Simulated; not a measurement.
# Si64Se defect cell: levels of theory, part 2 of 3

The task, for Si64Se defect cell: compare levels of theory.

DFT LDA, scalar-relativistic, plane waves, PAW, and further levels as typed in the inputs.

**3. Relaxing cell and atoms: PBE**

Against the reference cell of the series, the lattice is replaced; atoms are rattled by 0.02 Å.

input.yaml reads:

```yaml
crystal:
  lattice:
    - [10.9394, 0.0, 0.0]
    - [0.0, 10.9394, 0.0]
    - [0.0, 0.0, 10.9394]
  atoms:
    - { symbol: Se, position: [0.8780907101, 0.8741481482, 0.8750600036] }
    - { symbol: Si, position: [0.0007450432, -0.0014423516, 3.7764e-06] }
    - { symbol: Si, position: [-1.6279e-06, 0.2467919186, 0.2518605372] }
    - { symbol: Si, position: [0.2510978637, -0.0011434429, 0.2496863662] }
    - { symbol: Si, position: [0.2509238155, 0.2495221741, -0.0004438069] }
    - { symbol: Si, position: [0.1223431058, 0.1260139136, 0.1252264857] }
    - { symbol: Si, position: [0.1255017824, 0.3722091257, 0.378017898] }
    - { symbol: Si, position: [0.3752821645, 0.1242922099, 0.3787096591] }
    - { symbol: Si, position: [0.3749170228, 0.3723477911, 0.1242591406] }
    - { symbol: Si, position: [-0.0041836209, 0.0019185633, 0.4992385792] }
    - { symbol: Si, position: [-0.0013575763, 0.2519607476, 0.7469814147] }
    - { symbol: Si, position: [0.2509789008, -0.0037742743, 0.7487894046] }
    - { symbol: Si, position: [0.2477983804, 0.2526728625, 0.5032289904] }
    - { symbol: Si, position: [0.124397748, 0.1265370738, 0.6246709392] }
    - { symbol: Si, position: [0.1260385613, 0.3736236225, 0.8718767223] }
    - { symbol: Si, position: [0.371703478, 0.125700444, 0.8791091743] }
    - { symbol: Si, position: [0.3754925528, 0.3740408896, 0.6284956558] }
    - { symbol: Si, position: [0.000433848, 0.5001854471, 0.0004617762] }
    - { symbol: Si, position: [-0.0002420191, 0.7494341987, 0.2473765225] }
    - { symbol: Si, position: [0.2509170962, 0.4998267264, 0.2521812639] }
    - { symbol: Si, position: [0.2493257062, 0.746514672, -0.0001821135] }
    - { symbol: Si, position: [0.1281071856, 0.6242990052, 0.1233731158] }
    - { symbol: Si, position: [0.122817811, 0.8730803027, 0.3744511696] }
    - { symbol: Si, position: [0.3728426932, 0.6277380645, 0.374483271] }
    - { symbol: Si, position: [0.3751986368, 0.8776294669, 0.1277484478] }
    - { symbol: Si, position: [-0.0003889299, 0.5006069331, 0.5013438152] }
    - { symbol: Si, position: [-0.0003525887, 0.7467493412, 0.7511969682] }
    - { symbol: Si, position: [0.251635103, 0.5007596442, 0.7483115259] }
    - { symbol: Si, position: [0.2496416123, 0.7489199228, 0.4994520518] }
    - { symbol: Si, position: [0.1273710353, 0.6277964598, 0.6262238664] }
    - { symbol: Si, position: [0.1260032454, 0.8762370495, 0.8749776182] }
    - { symbol: Si, position: [0.374861668, 0.6237684056, 0.8748978601] }
    - { symbol: Si, position: [0.3791317567, 0.8765888245, 0.6243745232] }
    - { symbol: Si, position: [0.4991371983, -0.0015805071, 0.000684444] }
    - { symbol: Si, position: [0.5007158449, 0.2473616073, 0.2508891442] }
    - { symbol: Si, position: [0.7489588601, 0.0026084084, 0.2502867506] }
    - { symbol: Si, position: [0.7531404466, 0.2491624279, -0.0005265076] }
    - { symbol: Si, position: [0.6255481258, 0.1269305415, 0.1260345768] }
    - { symbol: Si, position: [0.6227448051, 0.3753343889, 0.375040669] }
    - { symbol: Si, position: [0.8742155537, 0.123815099, 0.3781950148] }
    - { symbol: Si, position: [0.8742862744, 0.3734534387, 0.126164804] }
    - { symbol: Si, position: [0.500238812, -0.000138607, 0.501428418] }
    - { symbol: Si, position: [0.5008933313, 0.2506621753, 0.7517628032] }
    - { symbol: Si, position: [0.7505185594, -0.0011278899, 0.7493376561] }
    - { symbol: Si, position: [0.7490475303, 0.2503834252, 0.49802917] }
    - { symbol: Si, position: [0.6216498602, 0.1251611696, 0.6225565012] }
    - { symbol: Si, position: [0.6214312886, 0.3756825434, 0.8737000143] }
    - { symbol: Si, position: [0.8759070432, 0.1240294646, 0.872948768] }
    - { symbol: Si, position: [0.8727265343, 0.3740585823, 0.6245001868] }
    - { symbol: Si, position: [0.4984945059, 0.4994860634, -0.0028083849] }
    - { symbol: Si, position: [0.5000264895, 0.7467207548, 0.2496455814] }
    - { symbol: Si, position: [0.7512748306, 0.5019963413, 0.2531343223] }
    - { symbol: Si, position: [0.7471547111, 0.7513871423, 0.00220539] }
    - { symbol: Si, position: [0.6267927071, 0.6233009602, 0.1257528691] }
    - { symbol: Si, position: [0.6284006539, 0.8722626037, 0.3758708662] }
    - { symbol: Si, position: [0.8770335493, 0.6237264548, 0.3760658177] }
    - { symbol: Si, position: [0.8730421367, 0.8735150765, 0.1235061699] }
    - { symbol: Si, position: [0.5003515873, 0.4998336632, 0.5017443648] }
    - { symbol: Si, position: [0.4982809311, 0.7497599948, 0.7517570917] }
    - { symbol: Si, position: [0.751025243, 0.4975782194, 0.7512161612] }
    - { symbol: Si, position: [0.7491253307, 0.7507045844, 0.5005497201] }
    - { symbol: Si, position: [0.6272292244, 0.6252131012, 0.6216107723] }
    - { symbol: Si, position: [0.6224955487, 0.8763367358, 0.8745277322] }
    - { symbol: Si, position: [0.8770805146, 0.6254999156, 0.8736305177] }
    - { symbol: Si, position: [0.8769789143, 0.8735238721, 0.6212472613] }
scf:
  occupations: { method: gaussian, width: 0.05 }
output:
  forces: true
  stress: false
  eigenvalues: true
hamiltonian:
  xc: pbe
kpoints:
  mp_grid: { grid: [2, 2, 2], shift: [0.5, 0.5, 0.5] }
relax:
  f_tol: 0.015
  max_steps: 60
  cell: { stress_tol: 0.05, fix: [shape] }
```

Launch:

```bash
$ dft run input.yaml --threads 8 --pin off --max-ram 24576MiB --backend cpu --events-out ev --progress --plain --runs-dir out
```

The log of the run:

```text
Warning: RAYON_NUM_THREADS=8 ignored (pool sized by the plan → 8); use --threads N
Engine: dft, x86_64-unknown-linux-gnu
Pseudopotentials: kind: paw
Pseudopotential: Se, paw, valence charge 16, recommended cutoff 420 eV (normal), Se.paw
Pseudopotential: Si, paw, valence charge 4, recommended cutoff 420 eV (normal), Si.paw
Functional definition: PBE
  parameter kappa = 0.804
  parameter beta = 0.06672455060314922
  exchange = pbe_x(kappa = kappa, mu = beta*pi^2/3)
  correlation = pbe_c(beta = beta)
Crystal: 65 atoms, lattice volume = 1309.123 Å³
Basis set: ecut = 420 eV, 25677 PW (Γ), exchange–correlation on 150×150×150 points (8 copies of the dense FFT grid, shifted against one another)
Bands: 201, of which v1, the nominal top of the filled ones, is band 136 counted from 1 (135 counted from 0)
Symmetry: 1 space group operations
Space group: P1 (ITA 1), of the structure as read, at distance tolerance 1.1e-4 Å
k-points: 4 of 8 (time reversal used)
Non-local potential: Se, projectors of the file, l = 0: 2, l = 1: 2, l = 2: 3, l = 3: 1
Non-local potential: Si, projectors of the file, l = 0: 2, l = 1: 2, l = 2: 2
PAW form: soft (Blöchl's): semilocal exchange-correlation on the pseudo side does not see the compensation charge
PAW one-centre angular grid: Se, 590 points (default); XC on 64 Gauss nodes
PAW one-centre angular grid: Si, 110 points (default); XC on 64 Gauss nodes
Initial density: superposition of atomic densities (neutral atoms: chi_scale 0, normalization atom), corrected by the library's trained network
Initial wavefunctions: pseudopotential atomic-orbital guess
Functional: x = pbe(κ = 0.804, μ = 0.2195149727645171), c = pbe(β = 0.06672455060314922)
SCF iter   1: F=—  HF=-46154.969988 eV  |F-HF|=—  |Δ(HF+E_count)|=         —  Δρ=2.05e-3  dr2=1.59e-1  ethr=1.77e-3  ⟨swp⟩=6.2  Hψ=3849  notcnv=0  defer=124
preconditioner: auto → Kerker (q_TF=auto, 2.100 Å⁻¹)  [metal: Δε(μ)=0.014 eV  Ē_g=7.845 eV  σ=0.050 eV  W_gap=0.15  n_scr=202 (ndim 8)  ℏωp=16.6 eV  f_vac=0.000  D(μ)=38.50/eV (n_scr^D=256)]
SCF iter   2: F=—  HF=-46154.964498 eV  |F-HF|=—  |Δ(HF+E_count)|=   5.49e-3  Δρ=1.15e-3  dr2=6.37e-2  ethr=5.85e-5  ⟨swp⟩=1.0  Hψ=928  notcnv=0  defer=153
SCF iter   3: F=—  HF=-46154.958670 eV  |F-HF|=—  |Δ(HF+E_count)|=   5.83e-3  Δρ=2.41e-4  dr2=6.46e-3  ethr=2.34e-5  ⟨swp⟩=2.0  Hψ=720  notcnv=0  defer=153
SCF iter   4: F=—  HF=-46154.958291 eV  |F-HF|=—  |Δ(HF+E_count)|=   3.79e-4  Δρ=1.19e-4  dr2=7.86e-4  ethr=2.37e-6  ⟨swp⟩=2.8  Hψ=1023  notcnv=0  defer=153
SCF iter   5: F=—  HF=-46154.958313 eV  |F-HF|=—  |Δ(HF+E_count)|=   2.25e-5  Δρ=4.19e-5  dr2=7.37e-5  ethr=2.89e-7  ⟨swp⟩=2.0  Hψ=1124  notcnv=0  defer=153
SCF iter   6: F=—  HF=-46154.957492 eV  |F-HF|=—  |Δ(HF+E_count)|=   8.21e-4  Δρ=1.83e-5  dr2=1.61e-5  ethr=2.71e-8  ⟨swp⟩=2.0  Hψ=1352  notcnv=0  defer=155
SCF iter   7: F=—  HF=-46154.957492 eV  |F-HF|=—  |Δ(HF+E_count)|=   6.08e-8  Δρ=6.63e-6  dr2=2.86e-6  ethr=5.91e-9  ⟨swp⟩=2.0  Hψ=1124  notcnv=0  defer=155
SCF iter   8: F=—  HF=-46154.957492 eV  |F-HF|=—  |Δ(HF+E_count)|=   2.54e-7  Δρ=2.08e-6  dr2=2.27e-7  ethr=1.05e-9  ⟨swp⟩=2.0  Hψ=847  notcnv=0  defer=155
SCF iter   9: F=-46154.957492 eV  HF=-46154.957492 eV  |F-HF|=3.68e-9  |Δ(HF+E_count)|=   4.21e-8  Δρ=6.97e-7  dr2=1.65e-8  ethr=3.68e-11  ⟨swp⟩=16.5  Hψ=4874  notcnv=0
SCF 1 converged in 9 iterations: F = -46154.957492 eV  dr2 = 1.65e-8
relax step   1: F+E_penalty+E_count = -46154.95749238 eV  Δ(F+E_penalty+E_count) = +0.000e0 eV  max|allowed force component| = 1.244e0 eV/Å  Δτ_max = 0.0000 Å  P = +1.880 GPa  Ω = 1309.123 Å³  fix = [alpha, beta, gamma, b/a, c/a]  reactions: b/a -0.017, c/a -0.013 GPa; alpha -0.006, beta +0.130, gamma -0.054 GPa/rad  (9 SCF iters, dr2 threshold 1.00e-7 eV, accepted)
[... from here on, the SCF cycles and remarks between the steps are left out, and one step in 5 is shown ...]
[... 121 lines left out ...]
    - { symbol: Si, position: [0.12064610984461925, 0.1261793358751054, 0.6231575078370972] }
    - { symbol: Si, position: [0.12385837548074641, 0.3760285344606125, 0.873975773349294] }
    - { symbol: Si, position: [0.37429915094636307, 0.12507495015280423, 0.8750940502433955] }
    - { symbol: Si, position: [0.37519657188553895, 0.37150279562598837, 0.6225631621066682] }
    - { symbol: Si, position: [-0.0021415289777427125, 0.5010962085167002, -0.0023314437306225107] }
    - { symbol: Si, position: [-0.0037827698331406724, 0.7543016712121979, 0.24876081084081025] }
    - { symbol: Si, position: [0.24460580167066334, 0.502891131655854, 0.24636447163142505] }
    - { symbol: Si, position: [0.26145492429124484, 0.7416015833834955, -0.004128745746575612] }
    - { symbol: Si, position: [0.12120119007134232, 0.6303270410458047, 0.11970451557410311] }
    - { symbol: Si, position: [0.12323595020986947, 0.8743025991794917, 0.37498367212657663] }
    - { symbol: Si, position: [0.37309271501115543, 0.6237322251484348, 0.3720117201413893] }
    - { symbol: Si, position: [0.3751150623607906, 0.8746681977303056, 0.1228164187724733] }
    - { symbol: Si, position: [-0.004049279706814235, 0.49324399222210985, 0.4921999902519867] }
    - { symbol: Si, position: [0.005584770381521966, 0.7317165486483663, 0.7291780571524287] }
    - { symbol: Si, position: [0.25138846214632216, 0.4961149875247976, 0.7471668012247421] }
    - { symbol: Si, position: [0.24951025944401442, 0.7480445917584498, 0.49718267468678595] }
    - { symbol: Si, position: [0.12803855561616595, 0.6096665954014423, 0.6101860013396946] }
    - { symbol: Si, position: [0.16465997008427585, 0.8384788107677925, 0.83289507602484] }
    - { symbol: Si, position: [0.38092297356819116, 0.617684402086082, 0.8720152855991014] }
    - { symbol: Si, position: [0.37478300458247243, 0.8732595047959916, 0.623244737643748] }
    - { symbol: Si, position: [0.4994355362168586, 0.0004510640797229562, -0.0005625641879919206] }
    - { symbol: Si, position: [0.49490837361321904, 0.2517898907263156, 0.2508519922525113] }
    - { symbol: Si, position: [0.7330609252005559, 0.004642146988865987, 0.26322096370607573] }
    - { symbol: Si, position: [0.7410949253106336, 0.257517149133505, 0.0013893111665731893] }
    - { symbol: Si, position: [0.6195177985798234, 0.12798600464581822, 0.12623648622562592] }
    - { symbol: Si, position: [0.6232807986557586, 0.374795949480315, 0.3747609428535134] }
    - { symbol: Si, position: [0.8714426991604513, 0.12611281334749846, 0.3762169622396133] }
    - { symbol: Si, position: [0.8728396183179454, 0.3773310346005014, 0.12412767522585177] }
    - { symbol: Si, position: [0.49720260795044163, -0.0007235009196876043, 0.5027723618665734] }
    - { symbol: Si, position: [0.4997550182489942, 0.2477727815480659, 0.7489219131283851] }
    - { symbol: Si, position: [0.7537276941100236, -0.002196094832204308, 0.7537258453048709] }
    - { symbol: Si, position: [0.7471331355875332, 0.2496940390985318, 0.5014046188640247] }
    - { symbol: Si, position: [0.626303697262701, 0.12121233034585896, 0.6270612002557672] }
    - { symbol: Si, position: [0.6203529379671602, 0.37627650714066757, 0.8734261977024733] }
    - { symbol: Si, position: [0.8650132002869938, 0.13803877561437672, 0.8775521387545365] }
    - { symbol: Si, position: [0.8724988522521064, 0.37461780100562264, 0.6243043703288773] }
    - { symbol: Si, position: [0.49967835955748763, 0.4969459843487353, -8.35599118722716e-6] }
    - { symbol: Si, position: [0.4980194480757024, 0.7491066188924684, 0.24911589554276917] }
    - { symbol: Si, position: [0.7476887984847718, 0.5009376878894617, 0.24980275028312454] }
    - { symbol: Si, position: [0.7485333598907659, 0.7509737021222695, 0.0017638484129584903] }
    - { symbol: Si, position: [0.6226926038426056, 0.624380769555985, 0.1237126595940191] }
    - { symbol: Si, position: [0.6166417276463536, 0.872561845981464, 0.38123217856457675] }
    - { symbol: Si, position: [0.8735450550348283, 0.6259631818946524, 0.3731452599201378] }
    - { symbol: Si, position: [0.8551120220265309, 0.8821790670153751, 0.14425390966243612] }
    - { symbol: Si, position: [0.498191329223709, 0.49988619363882486, 0.4986604920673127] }
    - { symbol: Si, position: [0.5007382716691854, 0.7494417853303864, 0.7492945664774628] }
    - { symbol: Si, position: [0.7477720339614026, 0.49927887314565245, 0.7497009504972353] }
    - { symbol: Si, position: [0.7493572705750321, 0.7501414215595748, 0.5002783103412297] }
    - { symbol: Si, position: [0.6243298279579539, 0.6242853179141828, 0.6236170465807969] }
    - { symbol: Si, position: [0.6245021067930278, 0.8744544473284684, 0.8757444025946082] }
    - { symbol: Si, position: [0.874366363052549, 0.6251058665623805, 0.8716274796335968] }
    - { symbol: Si, position: [0.8776949134614057, 0.8728259777767107, 0.6246557583032095] }
```

It took 7.3 min on 8 threads of Intel Xeon Platinum 8488C (Sapphire Rapids), shared host; peak memory 4.8 GiB.

Step by step:

| step | energy from step 1 (eV/cell) | largest force component (eV/Å) | pressure (GPa) | volume (Å³) |
| --- | --- | --- | --- | --- |
| 1 | 0.0000 | 1.2438 | 1.88 | 1309.12 |
| 2 | -1.0433 | 0.3850 | 0.42 | 1325.65 |
| 3 | -1.1934 | 0.3576 | -0.21 | 1332.73 |
| 4 | -1.2649 | 0.3212 | -0.18 | 1331.94 |
| 5 | -1.4084 | 0.4106 | 0.00 | 1329.19 |
| 6 | -1.5320 | 0.6081 | 0.05 | 1328.38 |
| 7 | -1.7165 | 0.7130 | 0.03 | 1328.79 |
| 8 | -2.0596 | 1.1577 | 0.02 | 1329.50 |
| 9 | -2.6832 | 1.1671 | 0.05 | 1330.15 |
| 10 | -3.2343 | 0.6599 | 0.04 | 1331.24 |
| 11 | -3.4103 | 0.2433 | -0.09 | 1332.98 |
| 12 | -3.4174 | 0.2026 | 0.19 | 1329.31 |
| 13 | -3.3977 | 0.7637 | 0.09 | 1330.90 |
| 14 | -3.4329 | 0.0882 | -0.01 | 1332.10 |
| 15 | -3.4339 | 0.0231 | 0.00 | 1331.93 |
| 16 | -3.4340 | 0.0097 | 0.00 | 1331.92 |
| 17 | -3.4371 | 0.0096 | 0.01 | 1331.92 |

Step 1 is the start. Step 17 repeats the geometry before it on a plane-wave basis chosen anew for that cell, so its energy need not be comparable with the rows above. Step 13 was tried and not accepted.

|  | before | after | change |
| --- | --- | --- | --- |
| a (Å) | 10.939 | 11.003 | +0.6 % |
| b (Å) | 10.939 | 11.003 | +0.6 % |
| c (Å) | 10.939 | 11.003 | +0.6 % |
| volume (Å³/atom) | 20.14 | 20.49 | +1.7 % |
| shortest distance (Å) | 2.302 | 2.259 | -1.9 % |
| space group (0.01 Å) | P1 | C2 | changed |

[end of part 2 of 3]
